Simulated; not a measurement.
# Nb2SiB2: one candidate of a structure search, part 2 of 3

Where does this trial cell of Nb2SiB2 go when cell and atoms are let free?

DFT PBE, scalar-relativistic, plane waves, PAW.

## (4) Spin check on a coarse mesh

File input.yaml:

```yaml
crystal:
  lattice:
    - [4.0588239251, 0.0, 0.0]
    - [-2.0294119626, 3.5150446287, 0.0]
    - [0.0, 0.0, 4.6277334999]
  atoms:
    - { symbol: Nb, position: [0.3333333333, 0.6666666667, 0.2580057769], spin: 1.0 }
    - { symbol: Nb, position: [0.6666666667, 0.3333333333, 0.7419942231], spin: 1.0 }
    - { symbol: Si, position: [0.0, 0.0, 0.0] }
    - { symbol: B, position: [0.3333333333, 0.6666666667, 0.751316838] }
    - { symbol: B, position: [0.6666666667, 0.3333333333, 0.248683162] }
basis:
  ecutwfc: 420
kpoints:
  mp_grid: { grid: [6, 6, 4] }
hamiltonian:
  xc: pbe
scf:
  occupations: { method: gaussian, width: 0.1 }
  lower_state_search: "off"
output:
  forces: true
  stress: true
  eigenvalues: true
  populations: true
magnetization:
  spin_polarized: true
```

Command:

```console
$ dft run input.yaml --threads 1 --pin off --max-ram 2560MiB --backend cpu --events-out ev --progress --plain --runs-dir out
```

Output (excerpt; [...] marks lines left out):

```text
[...]
SCF converged after 15 iterations
Magnetization: 0.0000 μB (18.0000 up, 18.0000 down)
Absolute magnetization: 0.0000 μB (∫|ρ↑−ρ↓|, with the PAW one-centre terms)
Spin contamination: 0.0000 ħ² per cell (⟨S²⟩ above its minimum at these occupations)
[...]
       -0.000000       0.140723      -0.000000
        0.000000      -0.000000      -0.061695
  P = ⅓ Tr σ = 0.0733 GPa (0.733 kbar)
--- Band table (eV; the first three rows and the last of 48) ---
[... band rows left out ...]
[...]
--- Löwdin populations: 5 sites ---
  site symbol       q [e]    m [muB]
     0     Nb     12.6903     0.0000
     1     Nb     12.6903     0.0000
     2     Si      3.5097    -0.0000
     3      B      3.4837     0.0000
     4      B      3.4837     0.0000
  spilling = 0.003951 (of n_electrons = 36.000000)
```

It took 11 s on 1 thread of Intel Xeon Platinum 8259CL at 2.50GHz (Skylake/Cascade Lake), shared host; peak memory 0.43 GiB.

Per atom:

```tsv
atom	Löwdin electrons
Nb1	12.69
Nb2	12.69
Si3	3.51
B4	3.48
B5	3.48
```

The same cell is solved with trial moments on Nb. The largest site moment that stays is 0.00 μB and the cell's total 0.00 μB. The workflow keeps spin only above 0.25 μB on a site, so the next run goes without spin.

## (5) Final relaxation

The end of the coarse run is made exact in the group found at a tolerance of 0.06 Å and reduced to its primitive cell.

File input.yaml:

```yaml
crystal:
  lattice:
    - [4.0588239251, 0.0, 0.0]
    - [-2.0294119626, 3.5150446287, 0.0]
    - [0.0, 0.0, 4.6277334999]
  atoms:
    - { symbol: Nb, position: [0.3333333333, 0.6666666667, 0.2580057769] }
    - { symbol: Nb, position: [0.6666666667, 0.3333333333, 0.7419942231] }
    - { symbol: Si, position: [0.0, 0.0, 0.0] }
    - { symbol: B, position: [0.3333333333, 0.6666666667, 0.751316838] }
    - { symbol: B, position: [0.6666666667, 0.3333333333, 0.248683162] }
basis:
  ecutwfc: 420
kpoints:
  mp_grid: { grid: [12, 12, 8] }
hamiltonian:
  xc: pbe
scf:
  occupations: { method: gaussian, width: 0.1 }
output:
  forces: true
  stress: true
  eigenvalues: true
relax:
  adjacent_minimum: "off"
  f_tol: 0.01
  max_steps: 80
  cell: { stress_tol: 0.05 }
```

Command:

```console
$ dft run input.yaml --threads 1 --pin off --max-ram 2560MiB --backend cpu --events-out ev --progress --plain --runs-dir out
```

Output:

```text
Warning: RAYON_NUM_THREADS=1 ignored (pool sized by the plan → 1); use --threads N
Engine: dft, x86_64-unknown-linux-gnu
Pseudopotentials: kind: paw
Pseudopotential: Nb, paw, valence charge 13, recommended cutoff 420 eV (normal), Nb.paw
Pseudopotential: Si, paw, valence charge 4, recommended cutoff 420 eV (normal), Si.paw
Pseudopotential: B, paw, valence charge 3, recommended cutoff 420 eV (normal), B.paw
Functional definition: PBE
  parameter kappa = 0.804
  parameter beta = 0.06672455060314922
  exchange = pbe_x(kappa = kappa, mu = beta*pi^2/3)
  correlation = pbe_c(beta = beta)
Crystal: 5 atoms, lattice volume = 66.024 Å³
Basis set: ecut = 420 eV, 1299 PW (Γ), exchange–correlation on 60×60×64 points (8 copies of the dense FFT grid, shifted against one another)
Bands: 23, of which v1, the nominal top of the filled ones, is band 18 counted from 1 (17 counted from 0)
Symmetry: 12 space group operations
Space group: P-3m1 (ITA 164), of the structure as read, at distance tolerance 4.0e-5 Å
k-points: 131 of 1152
Non-local potential: Nb, projectors of the file, l = 0: 3, l = 1: 2, l = 2: 2, l = 3: 1
Non-local potential: Si, projectors of the file, l = 0: 2, l = 1: 2, l = 2: 2
Non-local potential: B, projectors of the file, l = 0: 2, l = 1: 2, l = 2: 1
PAW form: soft (Blöchl's): semilocal exchange-correlation on the pseudo side does not see the compensation charge
PAW one-centre angular grid: Nb, 590 points (default); XC on 64 Gauss nodes
PAW one-centre angular grid: Si, 110 points (default); XC on 64 Gauss nodes
PAW one-centre angular grid: B, 110 points (default); XC on 64 Gauss nodes
Initial density: superposition of atomic densities (neutral atoms: chi_scale 0, normalization atom), corrected by the library's trained network
Initial wavefunctions: pseudopotential atomic-orbital guess
Functional: x = pbe(κ = 0.804, μ = 0.2195149727645171), c = pbe(β = 0.06672455060314922)
SCF iter   1: F=—  HF=-10051.797234 eV  |F-HF|=—  |Δ(HF+E_count)|=         —  Δρ=6.20e-3  dr2=3.44e-2  ethr=1.77e-3  ⟨swp⟩=5.3  Hψ=14163  notcnv=0
preconditioner: auto → Kerker (q_TF=auto, 2.466 Å⁻¹)  [metal: Δε(μ)=0.009 eV  Ē_g=6.060 eV  σ=0.100 eV  W_gap=0.05  n_scr=20 (ndim 8)  ℏωp=20.4 eV  f_vac=0.000  D(μ)=3.32/eV (n_scr^D=22)]
SCF iter   2: F=—  HF=-10051.792846 eV  |F-HF|=—  |Δ(HF+E_count)|=   4.39e-3  Δρ=3.43e-3  dr2=1.08e-2  ethr=9.55e-5  ⟨swp⟩=1.0  Hψ=4061  notcnv=0  defer=1
SCF iter   3: F=—  HF=-10051.791118 eV  |F-HF|=—  |Δ(HF+E_count)|=   1.73e-3  Δρ=6.41e-4  dr2=5.94e-4  ethr=2.99e-5  ⟨swp⟩=2.0  Hψ=4172  notcnv=0  defer=1
SCF iter   4: F=—  HF=-10051.791011 eV  |F-HF|=—  |Δ(HF+E_count)|=   1.07e-4  Δρ=2.00e-4  dr2=5.40e-5  ethr=1.65e-6  ⟨swp⟩=2.0  Hψ=4111  notcnv=0  defer=1
SCF iter   5: F=—  HF=-10051.791011 eV  |F-HF|=—  |Δ(HF+E_count)|=   4.47e-7  Δρ=4.64e-5  dr2=1.95e-6  ethr=1.50e-7  ⟨swp⟩=2.0  Hψ=4161  notcnv=0  defer=2
SCF iter   6: F=-10051.791012 eV  HF=-10051.791012 eV  |F-HF|=5.75e-8  |Δ(HF+E_count)|=   1.22e-6  Δρ=1.02e-5  dr2=6.29e-8  ethr=2.78e-10  ⟨swp⟩=5.3  Hψ=14435  notcnv=0
SCF 1 converged in 6 iterations: F = -10051.791012 eV  dr2 = 6.29e-8
relax step   1: F+E_penalty+E_count = -10051.79101197 eV  Δ(F+E_penalty+E_count) = +0.000e0 eV  max|allowed force component| = 2.643e-3 eV/Å  Δτ_max = 0.0000 Å  P = +0.301 GPa  Ω = 66.024 Å³  (6 SCF iters, dr2 threshold 1.00e-7 eV, accepted)
Crystal: 5 atoms, lattice volume = 66.184 Å³
Initial density: handed on by an earlier stage of this run
Initial wavefunctions: those handed on with the density
iter 1 solved again at ethr=5.49e-7 eV; its pass at ethr=3.10e-3 eV (dr2=1.98e-4 eV) is discarded
SCF iter   1: F=—  HF=-10051.791776 eV  |F-HF|=—  |Δ(HF+E_count)|=         —  Δρ=6.34e-4  dr2=2.55e-4  ethr=5.49e-7  ⟨swp⟩=3.1  Hψ=16729  notcnv=0
preconditioner: auto → Kerker (q_TF=auto, 2.465 Å⁻¹)  [metal: Δε(μ)=0.011 eV  Ē_g=6.071 eV  σ=0.100 eV  W_gap=0.06  n_scr=20 (ndim 8)  ℏωp=20.4 eV  f_vac=0.000  D(μ)=3.40/eV (n_scr^D=22)]
SCF iter   2: F=—  HF=-10051.791720 eV  |F-HF|=—  |Δ(HF+E_count)|=   5.60e-5  Δρ=3.55e-4  dr2=7.98e-5  ethr=5.49e-7  ⟨swp⟩=1.4  Hψ=3441  notcnv=0
SCF iter   3: F=—  HF=-10051.791695 eV  |F-HF|=—  |Δ(HF+E_count)|=   2.52e-5  Δρ=3.81e-5  dr2=8.41e-7  ethr=2.22e-7  ⟨swp⟩=2.2  Hψ=4175  notcnv=0
iter 4 did not close the SCF: its close was put off for the readings that it lacked (scf_convergence_deferred on its scf_iter line)
SCF iter   4: F=-10051.791695 eV  HF=-10051.791695 eV  |F-HF|=2.02e-9  |Δ(HF+E_count)|=   7.15e-9  Δρ=9.41e-6  dr2=6.88e-8  ethr=2.34e-9  ⟨swp⟩=2.4  Hψ=5006  notcnv=0
iter 5 did not close the SCF: its close was put off for the readings that it lacked (scf_convergence_deferred on its scf_iter line)
SCF iter   5: F=-10051.791695 eV  HF=-10051.791695 eV  |F-HF|=4.13e-10  |Δ(HF+E_count)|=   1.11e-8  Δρ=2.31e-6  dr2=7.19e-9  ethr=1.91e-10  ⟨swp⟩=2.5  Hψ=4390  notcnv=0
SCF iter   6: F=-10051.791695 eV  HF=-10051.791695 eV  |F-HF|=8.91e-11  |Δ(HF+E_count)|=   1.03e-9  Δρ=6.95e-7  dr2=5.73e-10  ethr=2.00e-11  ⟨swp⟩=1.3  Hψ=7656  notcnv=0
SCF 2 converged in 6 iterations: F = -10051.791695 eV  dr2 = 5.73e-10
relax step   2: F+E_penalty+E_count = -10051.79169515 eV  Δ(F+E_penalty+E_count) = -6.832e-4 eV  max|allowed force component| = 1.154e-2 eV/Å  Δτ_max = 0.0013 Å  P = -0.044 GPa  Ω = 66.184 Å³  energy of the carried Pulay correction = -8.513e-5 eV  (6 SCF iters, dr2 threshold 5.00e-7 eV, accepted)
Crystal: 5 atoms, lattice volume = 66.158 Å³
iter 1 solved again at ethr=8.04e-8 eV; its pass at ethr=3.10e-3 eV (dr2=2.89e-5 eV) is discarded
SCF iter   1: F=—  HF=-10051.791727 eV  |F-HF|=—  |Δ(HF+E_count)|=         —  Δρ=2.02e-4  dr2=3.00e-5  ethr=8.04e-8  ⟨swp⟩=2.0  Hψ=15799  notcnv=0
preconditioner: auto → Kerker (q_TF=auto, 2.465 Å⁻¹)  [metal: Δε(μ)=0.011 eV  Ē_g=6.072 eV  σ=0.100 eV  W_gap=0.06  n_scr=20 (ndim 8)  ℏωp=20.4 eV  f_vac=0.000  D(μ)=3.40/eV (n_scr^D=22)]
SCF iter   2: F=—  HF=-10051.791721 eV  |F-HF|=—  |Δ(HF+E_count)|=   6.17e-6  Δρ=1.11e-4  dr2=8.75e-6  ethr=8.04e-8  ⟨swp⟩=1.0  Hψ=3023  notcnv=0
SCF iter   3: F=—  HF=-10051.791718 eV  |F-HF|=—  |Δ(HF+E_count)|=   2.28e-6  Δρ=1.62e-5  dr2=2.33e-7  ethr=2.43e-8  ⟨swp⟩=2.2  Hψ=4075  notcnv=0
iter 4 did not close the SCF: its close was put off for the readings that it lacked (scf_convergence_deferred on its scf_iter line)
SCF iter   4: F=-10051.791718 eV  HF=-10051.791718 eV  |F-HF|=2.85e-9  |Δ(HF+E_count)|=   6.32e-8  Δρ=3.17e-6  dr2=7.05e-9  ethr=6.46e-10  ⟨swp⟩=2.0  Hψ=4116  notcnv=0
iter 5 did not close the SCF: its close was put off for the readings that it lacked (scf_convergence_deferred on its scf_iter line)
SCF iter   5: F=-10051.791718 eV  HF=-10051.791718 eV  |F-HF|=3.64e-10  |Δ(HF+E_count)|=   1.11e-9  Δρ=8.28e-7  dr2=9.02e-10  ethr=1.96e-11  ⟨swp⟩=2.1  Hψ=4437  notcnv=0
SCF iter   6: F=-10051.791718 eV  HF=-10051.791718 eV  |F-HF|=1.82e-12  |Δ(HF+E_count)|=  1.27e-10  Δρ=2.58e-7  dr2=8.22e-11  ethr=2.50e-12  ⟨swp⟩=1.8  Hψ=8104  notcnv=0
SCF 3 converged in 6 iterations: F = -10051.791718 eV  dr2 = 8.22e-11
relax step   3: F+E_penalty+E_count = -10051.79171843 eV  Δ(F+E_penalty+E_count) = -2.329e-5 eV  max|allowed force component| = 1.118e-2 eV/Å  Δτ_max = 0.0014 Å  P = +0.013 GPa  Ω = 66.158 Å³  energy of the carried Pulay correction = -7.234e-5 eV  (6 SCF iters, dr2 threshold 5.08e-8 eV, accepted)
Crystal: 5 atoms, lattice volume = 66.165 Å³
iter 1 solved again at ethr=1.58e-8 eV; its pass at ethr=3.10e-3 eV (dr2=5.68e-6 eV) is discarded
SCF iter   1: F=—  HF=-10051.791727 eV  |F-HF|=—  |Δ(HF+E_count)|=         —  Δρ=9.18e-5  dr2=5.56e-6  ethr=1.58e-8  ⟨swp⟩=2.3  Hψ=14862  notcnv=0
preconditioner: auto → Kerker (q_TF=auto, 2.465 Å⁻¹)  [metal: Δε(μ)=0.012 eV  Ē_g=6.072 eV  σ=0.100 eV  W_gap=0.06  n_scr=20 (ndim 8)  ℏωp=20.4 eV  f_vac=0.000  D(μ)=3.40/eV (n_scr^D=22)]
SCF iter   2: F=—  HF=-10051.791725 eV  |F-HF|=—  |Δ(HF+E_count)|=   1.46e-6  Δρ=5.29e-5  dr2=1.82e-6  ethr=1.54e-8  ⟨swp⟩=1.0  Hψ=3013  notcnv=0
SCF iter   3: F=—  HF=-10051.791725 eV  |F-HF|=—  |Δ(HF+E_count)|=   4.05e-7  Δρ=5.29e-6  dr2=2.18e-8  ethr=5.06e-9  ⟨swp⟩=2.0  Hψ=4138  notcnv=0
iter 4 did not close the SCF: its close was put off for the readings that it lacked (scf_convergence_deferred on its scf_iter line)
SCF iter   4: F=-10051.791725 eV  HF=-10051.791725 eV  |F-HF|=6.93e-10  |Δ(HF+E_count)|=   3.55e-9  Δρ=1.23e-6  dr2=1.75e-9  ethr=6.05e-11  ⟨swp⟩=2.0  Hψ=4283  notcnv=0
iter 5 did not close the SCF: its close was put off for the readings that it lacked (scf_convergence_deferred on its scf_iter line)
SCF iter   5: F=-10051.791725 eV  HF=-10051.791725 eV  |F-HF|=4.37e-11  |Δ(HF+E_count)|=  2.56e-10  Δρ=3.51e-7  dr2=1.81e-10  ethr=4.85e-12  ⟨swp⟩=2.3  Hψ=4175  notcnv=0
SCF iter   6: F=-10051.791725 eV  HF=-10051.791725 eV  |F-HF|=7.28e-12  |Δ(HF+E_count)|=  7.28e-12  Δρ=1.11e-7  dr2=9.14e-12  ethr=1.00e-12  ⟨swp⟩=1.9  Hψ=8518  notcnv=0
SCF 4 converged in 6 iterations: F = -10051.791725 eV  dr2 = 9.14e-12
relax step   4: F+E_penalty+E_count = -10051.79172509 eV  Δ(F+E_penalty+E_count) = -6.656e-6 eV  max|allowed force component| = 5.533e-4 eV/Å  Δτ_max = 0.0007 Å  P = +0.006 GPa  Ω = 66.165 Å³  energy of the carried Pulay correction = -7.584e-5 eV  (6 SCF iters, dr2 threshold 7.82e-9 eV, accepted)
Initial wavefunctions: pseudopotential atomic-orbital guess (no wavefunctions were taken with the density)
iter 1 solved again at ethr=4.49e-8 eV; its pass at ethr=3.10e-3 eV (dr2=1.62e-5 eV) is discarded
SCF iter   1: F=—  HF=-10051.791811 eV  |F-HF|=—  |Δ(HF+E_count)|=         —  Δρ=2.49e-5  dr2=1.16e-8  ethr=4.49e-8  ⟨swp⟩=3.1  Hψ=22296  notcnv=0
preconditioner: auto → Kerker (q_TF=auto, 2.465 Å⁻¹)  [metal: Δε(μ)=0.012 eV  Ē_g=6.072 eV  σ=0.100 eV  W_gap=0.07  n_scr=20 (ndim 8)  ℏωp=20.4 eV  f_vac=0.000  D(μ)=3.40/eV (n_scr^D=22)]
SCF iter   2: F=—  HF=-10051.791811 eV  |F-HF|=—  |Δ(HF+E_count)|=   5.56e-7  Δρ=1.27e-5  dr2=3.03e-9  ethr=3.23e-11  ⟨swp⟩=2.7  Hψ=5783  notcnv=0
iter 3 did not close the SCF: its close was put off for the readings that it lacked (scf_convergence_deferred on its scf_iter line)
SCF iter   3: F=-10051.791812 eV  HF=-10051.791812 eV  |F-HF|=2.78e-10  |Δ(HF+E_count)|=   4.01e-7  Δρ=4.63e-7  dr2=1.83e-11  ethr=8.43e-12  ⟨swp⟩=2.6  Hψ=4412  notcnv=0
iter 4 did not close the SCF: its close was put off for the readings that it lacked (scf_convergence_deferred on its scf_iter line)
SCF iter   4: F=-10051.791812 eV  HF=-10051.791812 eV  |F-HF|=3.64e-12  |Δ(HF+E_count)|=  2.80e-10  Δρ=1.30e-7  dr2=3.25e-12  ethr=1.00e-12  ⟨swp⟩=1.0  Hψ=3013  notcnv=0
iter 5 did not close the SCF: its close was put off for the readings that it lacked (scf_convergence_deferred on its scf_iter line)
SCF iter   5: F=-10051.791812 eV  HF=-10051.791812 eV  |F-HF|=1.82e-12  |Δ(HF+E_count)|=  1.82e-12  Δρ=1.18e-8  dr2=1.08e-13  ethr=1.00e-12  ⟨swp⟩=1.0  Hψ=3013  notcnv=0
iter 6 did not close the SCF: its close was put off for the readings that it lacked (scf_convergence_deferred on its scf_iter line)
SCF iter   6: F=-10051.791812 eV  HF=-10051.791812 eV  |F-HF|=0.00e0  |Δ(HF+E_count)|=  1.82e-12  Δρ=3.70e-9  dr2=1.25e-14  ethr=1.00e-12  ⟨swp⟩=1.0  Hψ=3013  notcnv=0
SCF iter   7: F=-10051.791812 eV  HF=-10051.791812 eV  |F-HF|=1.82e-12  |Δ(HF+E_count)|=  1.82e-12  Δρ=1.30e-9  dr2=1.95e-15  ethr=1.00e-12  ⟨swp⟩=1.6  Hψ=6780  notcnv=0
SCF 5 converged in 7 iterations: F = -10051.791812 eV  dr2 = 1.95e-15
relax step   5: F+E_penalty+E_count = -10051.79181182 eV  Δ(F+E_penalty+E_count) = -8.673e-5 eV  max|allowed force component| = 5.589e-4 eV/Å  Δτ_max = 0.0000 Å  P = +0.007 GPa  Ω = 66.165 Å³  stress off target by 7.12e-3 GPa  SCF on the basis re-selected at this cell (its energy is not comparable with the rows above)  (7 SCF iters)
basis re-selected at this cell: Δ(F+E_penalty+E_count) = -8.673e-5 eV, ΔP = +0.001 GPa vs the last step (what re-selecting the basis moved, of the pressure what is left beyond the Pulay correction that the steps carried, after the strain that the cell walked since its last selection, with what the two solves' SCF thresholds leave and, on support functions, any second-order correction that the steps lacked; it is no measure of the basis error at this ecutwfc). This SCF's stress stands 7.12e-3 GPa from its target on what of the cell is left free (relax.cell.stress_tol is 5.00e-2 GPa) and its largest allowed force component is 5.59e-4 eV/Å (relax.f_tol is 1.00e-2 eV/Å): within both
SCF converged after 7 iterations
Free energy (F): -10051.791812 eV
Harris-Foulkes:  -10051.791812 eV  (|F-HF|=1.82e-12)
Internal energy: -10051.774816 eV  (E = F + TS)
E sigma→0 (E₀):  -10051.783314 eV
Entropy (-TS):   -0.016996 eV (-3.399 meV/atom)
Fermi energy:    14.332957 eV
--- Per-component energies (eV) ---
  E_band       = -159.818019
  E_kinetic    = 926.072779
  E_local      = -1820.128065  (includes V_loc(G=0)·N_el)
  E_nonlocal   = 289.001656
  E_hartree    = 608.971932
  E_xc         = -471.484084
  E_vxc        = -550.346002  (∫ρ·V_xc dr)
  E_paw        = -6816.292193  (= ΣΔE_a)
  E_vpaw       = -222.362263  (= ΣTr[D̂ρ^β])
  E_aug_tail   = 0.000013  (compensation charges beyond the density's cutoff)
  E_ewald      = -2767.916854
  E_smearing   = -0.016996  (= −TS)
  E_closure    = 0.000000  (closes the sum)
  Σ components = -10051.791812   (vs F -10051.791812, Δ=0.00e0)
--- Forces (eV/Å), atoms counted from 1 ---
  atom   1  Nb    -0.00000000     0.00000000     0.00055888
  atom   2  Nb     0.00000000    -0.00000000    -0.00055888
  atom   3  Si     0.00000000    -0.00000000     0.00000000
  atom   4  B     -0.00000000     0.00000000     0.00003193
  atom   5  B     -0.00000000    -0.00000000    -0.00003193
  max |Σ_I F_I| component: 9.14e-17 eV/Å
--- Stress (GPa, compression-positive) ---
        0.006454      -0.000000       0.000000
       -0.000000       0.006454      -0.000000
        0.000000      -0.000000       0.007118
  P = ⅓ Tr σ = 0.0067 GPa (0.067 kbar)
--- Band table (eV; the first three rows and the last of 131) ---
  k-point 0: bands = ["-40.4192", "-40.3528", "-16.7427", "-16.6351", "-16.6351", "-16.4789", "-16.4789", "-16.3506", "2.7676", "6.4243", "9.7070", "9.7070", "10.4911", "11.0490", "11.0490", "12.9500", "13.0556", "13.0556", "15.0188", "15.0188", "15.3928", "16.6192", "17.2278"]
  k-point 1: bands = ["-40.4167", "-40.3553", "-16.7286", "-16.6292", "-16.6292", "-16.4847", "-16.4847", "-16.3665", "2.8616", "6.4255", "9.6357", "9.6357", "10.4078", "10.9247", "10.9247", "12.7236", "13.2694", "13.2694", "15.2262", "15.2701", "15.2701", "15.7714", "18.4565"]
  k-point 2: bands = ["-40.4097", "-40.3624", "-16.6884", "-16.6125", "-16.6125", "-16.5011", "-16.5011", "-16.4114", "3.1144", "6.3801", "9.4895", "9.4895", "10.2642", "10.6528", "10.6528", "12.3303", "13.8478", "13.8478", "14.0370", "15.8458", "15.8458", "15.8641", "18.1292"]
  k-point 130: bands = ["-40.3832", "-40.3832", "-16.7552", "-16.7552", "-16.6072", "-16.5960", "-16.3843", "-16.3843", "5.6183", "7.2843", "7.2843", "9.1425", "9.1425", "10.2369", "11.7324", "11.7324", "13.0479", "13.2309", "15.3639", "15.3639", "16.0864", "17.2870", "17.5320"]
--- Relaxed structure (4 steps of the walk, 4 accepted, 1 SCFs on fresh bases) ---
  F+E_penalty+E_count = -10051.79181182 eV   max|allowed force component| = 5.589e-4 eV/Å   (the final SCF, on the basis selected at the relaxed cell)
  cell:  # Å, volume = 66.1652 Å³
    - [4.067504729503336, 2.8929320726103616e-11, 8.068021991809297e-34]
    - [-2.033752364776722, 3.5225624257487764, 1.22079960463481e-21]
    - [-1.0290800104207618e-32, 1.6072442383713076e-21, 4.617879371238754]
  atoms:
    - { symbol: Nb, position: [0.33333333333333337, 0.6666666666666667, 0.257875678508055] }
    - { symbol: Nb, position: [0.6666666666666666, 0.33333333333333337, 0.742124321491945] }
    - { symbol: Si, position: [2.600935897142764e-35, 4.885535505699541e-35, 1.4057017403991823e-20] }
    - { symbol: B, position: [0.33333333333333337, 0.6666666666666667, 0.7514148883904495] }
    - { symbol: B, position: [0.6666666666666666, 0.33333333333333337, 0.2485851116095507] }
```

Run time: 80 s. Hardware: 1 thread of Intel Xeon Platinum 8259CL at 2.50GHz (Skylake/Cascade Lake), shared host; peak memory 0.53 GiB.

Step by step:

| step | E - E(step 1) (eV/cell) | largest force component (eV/Å) | pressure (GPa) | volume (Å³) |
| --- | --- | --- | --- | --- |
| 1 | 0.0000 | 0.0026 | 0.30 | 66.02 |
| 2 | -0.0007 | 0.0115 | -0.04 | 66.18 |
| 3 | -0.0007 | 0.0112 | 0.01 | 66.16 |
| 4 | -0.0007 | 0.0006 | 0.01 | 66.17 |
| 5 | -0.0008 | 0.0006 | 0.01 | 66.17 |

Step 1 is the start. Step 5 repeats the geometry before it on a plane-wave basis chosen anew for that cell, so its energy need not be comparable with the rows above.

|  | before | after | change |
| --- | --- | --- | --- |
| a (Å) | 4.059 | 4.068 | +0.2 % |
| b (Å) | 4.059 | 4.068 | +0.2 % |
| c (Å) | 4.628 | 4.618 | -0.2 % |
| volume (Å³/atom) | 13.20 | 13.23 | +0.2 % |
| shortest distance (Å) | 2.283 | 2.279 | -0.2 % |
| space group (0.01 Å) | P-3m1 | P-3m1 | same |

The run keeps the 12 symmetry operations of the start, so it could not have lowered the symmetry.

(Part 2 of 3 ends here.)
